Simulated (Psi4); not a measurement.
**InN2H5 (SMILES [NH2][InH][NH2]) at HF/def2-SVP (core potential)**

Aim: the energy change on altering one bond length of InN2H5 at HF/def2-SVP (core potential), from 2 runs. 

Program for the calculation: Psi4 1.11.

13 further runs of the same task are left out: 12 that didn't finish, 1 set aside as unsound or not needed. Runs told in other sessions of the task aren't counted.

### 1 The system as given

The species is InN2H5 (8 atoms), meant as a singlet with charge 0. SMILES: `[NH2][InH][NH2]`. The coordinates come from a PBE0-D4/def2-TZVP relaxation.

Bond lengths: N1–In2 2.018 Å, In2–N3 2.018 Å, N1–H4 1.008 Å, N1–H5 1.008 Å, In2–H6 1.703 Å, N3–H7 1.008 Å, N3–H8 1.008 Å. Angles: N1–In2–N3 112.7°, N1–In2–H6 123.6°, N3–In2–H6 123.6°, In2–N1–H4 119.3°, In2–N1–H5 119.7°, In2–N3–H7 119.7°, In2–N3–H8 119.3°, H4–N1–H5 109.6°, H7–N3–H8 109.6°.

### 2 The energy at HF/def2-SVP (core potential)

h5inn2.in reads:

```
memory 2200 mb

molecule mol {
  0 1
  N
  In 1 2.018184
  N 2 2.018141 1 112.72333
  H 1 1.008426 2 119.28814 3 18.76805
  H 1 1.008014 4 109.60232 2 -143.33452
  H 2 1.70331 3 123.63027 1 -179.99422
  H 3 1.007953 2 119.67322 6 -21.56562
  H 3 1.008405 7 109.61074 2 143.2183
  symmetry c1
}

set {
  basis         def2-SVP
  puream        true
  e_convergence 1e-09
  d_convergence 1e-08
  scf_type      pk
}

e, wfn = energy('hf', return_wfn=True)
print_variables()
```

Launch:

```console
$ psi4 h5inn2.in h5inn2.out -n 1
```

h5inn2.out, shortened:

```text
[...]
    !!!  WARNING: ECP capability is in beta. Please check occupations closely.  !!!
[...]
  Running in c1 symmetry.
[...]
  Nuclear repulsion =  130.554370188351839
[...]
  Multiplicity = 1
[...]
  Nalpha       = 20
  Nbeta        = 20
[...]
    Number of basis functions: 79
[...]
   @RHF iter   1:  -300.68596754742424   -1.68148e+00   8.78420e-03 DIIS/ADIIS
[...]
   @RHF iter  12:  -300.91597736705768   -3.41061e-12   3.07012e-09 DIIS
[...]
    Orbital Energies [Eh]
    ---------------------
    Doubly Occupied:
       1A    -15.513507     2A    -15.513484     3A     -5.368832
       4A     -3.630164     5A     -3.622818     6A     -3.622658
       7A     -1.086328     8A     -1.084774     9A     -1.015356
      10A     -1.014258    11A     -1.012433    12A     -0.998758
      13A     -0.985284    14A     -0.615305    15A     -0.608786
      16A     -0.570420    17A     -0.470381    18A     -0.432215
      19A     -0.382231    20A     -0.365295
[...]
  @RHF Final Energy:  -300.91597736705768
   => Energetics <=
    Nuclear Repulsion Energy =            130.5543701883518395
    One-Electron Energy =                -747.1141190691753309
    Two-Electron Energy =                 315.6437715137657847
    Total Energy =                       -300.9159773670576783
[...]
 Multipole Moments:
 ------------------------------------------------------------------------------------
     Multipole            Electronic (a.u.)      Nuclear  (a.u.)        Total (a.u.)
 ------------------------------------------------------------------------------------
 L = 1.  Multiply by 2.5417464519 to convert [e a0] to [Debye]
 Dipole X            :          0.0003820           -0.0008303           -0.0004483
 Dipole Y            :         15.7689067          -15.7686372            0.0002694
 Dipole Z            :         10.4918282          -10.4916658            0.0001624
 Magnitude           :                                                    0.0005477
[...]
```

Run time: 4.8 s. Hardware: 1 thread of Intel Xeon Platinum 8488C (Sapphire Rapids), shared host; peak memory 0.26 GiB.

### 3 The distorted shape: energy and gradient at HF/def2-SVP (core potential)

h5inn2.xyz reads:

```xyz
8
H5InN2
N     -1.943841     1.092556    -2.392976
In     0.248000     0.564800     0.455500
N      0.742700    -1.375200     0.709600
H     -2.456241     0.311356    -2.772576
H     -2.512341     1.923756    -2.437776
H      0.799000     1.819200     1.467500
H      1.570900    -1.614700     1.231800
H      0.629500    -2.018100    -0.059000
```

run.py reads:

```python
import psi4

psi4.set_memory(2200000000)
psi4.set_num_threads(1)
psi4.set_output_file('output.dat', False)

with open('h5inn2.xyz') as f:
    atoms = ''.join(f.readlines()[2:])
geom = psi4.geometry('0 1\n' + atoms + 'symmetry c1\nno_reorient\nno_com')

options = {'basis': 'def2-SVP', 'puream': True, 'e_convergence': 1e-09, 'd_convergence': 1e-08, 'scf_type': 'pk'}
psi4.set_options(options)

energy_value, wavefunction = psi4.gradient('scf', return_wfn=True)
psi4.oeprop(wavefunction, 'MULLIKEN_CHARGES', 'QUADRUPOLE', 'DIPOLE')
print('gradient / Eh bohr^-1')
print(energy_value.np.round(6))
print(f'energy = {wavefunction.energy():.10f} Eh')
```

Launch:

```console
$ python run.py
```

output.dat, shortened:

```text
[...]
    !!!  WARNING: ECP capability is in beta. Please check occupations closely.  !!!
[...]
  Running in c1 symmetry.
[...]
  Nuclear repulsion =  106.441092483313668
[...]
  Multiplicity = 1
[...]
  Nalpha       = 20
  Nbeta        = 20
[...]
    Number of basis functions: 79
[...]
   @RHF iter   1:  -300.41632441501747   -1.78685e+00   9.58523e-03 DIIS/ADIIS
[...]
   @RHF iter  15:  -300.74328454060850   -1.46088e-11   9.37410e-09 DIIS
[...]
  @RHF Final Energy:  -300.74328454060850
   => Energetics <=
    Nuclear Repulsion Energy =            106.4410924833136676
    One-Electron Energy =                -697.6708530736314060
    Two-Electron Energy =                 290.4864760497092107
    Total Energy =                       -300.7432845406084994
[...]
  -Total Gradient:
     Atom            X                  Y                   Z
    ------   -----------------  -----------------  -----------------
       1       -0.042605138465    -0.000010255894    -0.005575983119
       2        0.024513589102     0.002419870466     0.023263838466
       3       -0.000558362525     0.002266117375     0.009473080271
       4        0.006521632426     0.001523140222    -0.012619194224
       5        0.006514543749     0.003706444833    -0.012038747342
       6        0.002032195312    -0.006891122239     0.001208687021
       7        0.002658492900    -0.001781969788     0.001538418506
       8        0.000923047502    -0.001232224975    -0.005250099580
[...]
 Multipole Moments:
 ------------------------------------------------------------------------------------
     Multipole            Electronic (a.u.)      Nuclear  (a.u.)        Total (a.u.)
 ------------------------------------------------------------------------------------
 L = 1.  Multiply by 2.5417464519 to convert [e a0] to [Debye]
 Dipole X            :         10.9843795           -9.7683137            1.2160658
 Dipole Y            :        -19.8521697           19.4713676           -0.3808021
 Dipole Z            :         10.4699114           -9.0483564            1.4215550
 Magnitude           :                                                    1.9090953
 L = 2.  Multiply by 1.3450342976 to convert [e a0^2] to [Debye ang]
 Quadrupole XX       :       -196.1772828          169.4463372          -26.7309456
 Quadrupole XY       :         96.8856418          -96.5102294            0.3754123
[...]
```

On the terminal:

```text
gradient / Eh bohr^-1
[[-4.2605e-02 -1.0000e-05 -5.5760e-03]
 [ 2.4514e-02  2.4200e-03  2.3264e-02]
 [-5.5800e-04  2.2660e-03  9.4730e-03]
 [ 6.5220e-03  1.5230e-03 -1.2619e-02]
 [ 6.5150e-03  3.7060e-03 -1.2039e-02]
 [ 2.0320e-03 -6.8910e-03  1.2090e-03]
 [ 2.6580e-03 -1.7820e-03  1.5380e-03]
 [ 9.2300e-04 -1.2320e-03 -5.2500e-03]]
energy = -300.7432845406 Eh
```

Run time: 6.9 s. Hardware: 1 thread of Intel Xeon Platinum 8488C (Sapphire Rapids), shared host; peak memory 0.26 GiB.

### 4 Results

Level: HF/def2-SVP (core potential).

```
                                                          quantity          value
                                         first shape: total energy  -300.91598 Eh
                                        first shape: dipole moment         0.00 D
                                          first shape: HOMO energy       -9.94 eV
                                          first shape: LUMO energy        2.17 eV
                                        first shape: HOMO–LUMO gap       12.11 eV
                                     distorted shape: total energy  -300.74328 Eh
                                    distorted shape: dipole moment         4.85 D
                                      distorted shape: HOMO energy       -6.73 eV
                                      distorted shape: LUMO energy       -0.23 eV
                                    distorted shape: HOMO–LUMO gap        6.50 eV
                         distorted shape: largest force on an atom     2.210 eV/Å
energy change with the N1–In2 bond stretched from 2.018 to 3.633 Å       4.699 eV
```

What this shows: With the N1–In2 bond stretched from 2.018 to 3.633 Å the energy rises by 4.70 eV (108 kcal/mol). The first shape isn't relaxed at this level, so the change isn't measured from a minimum. A restricted reference can't describe the breaking bond well at this length. With no_com the log's rotational constants are taken about the origin, not the centre of mass, so they aren't the molecule's.
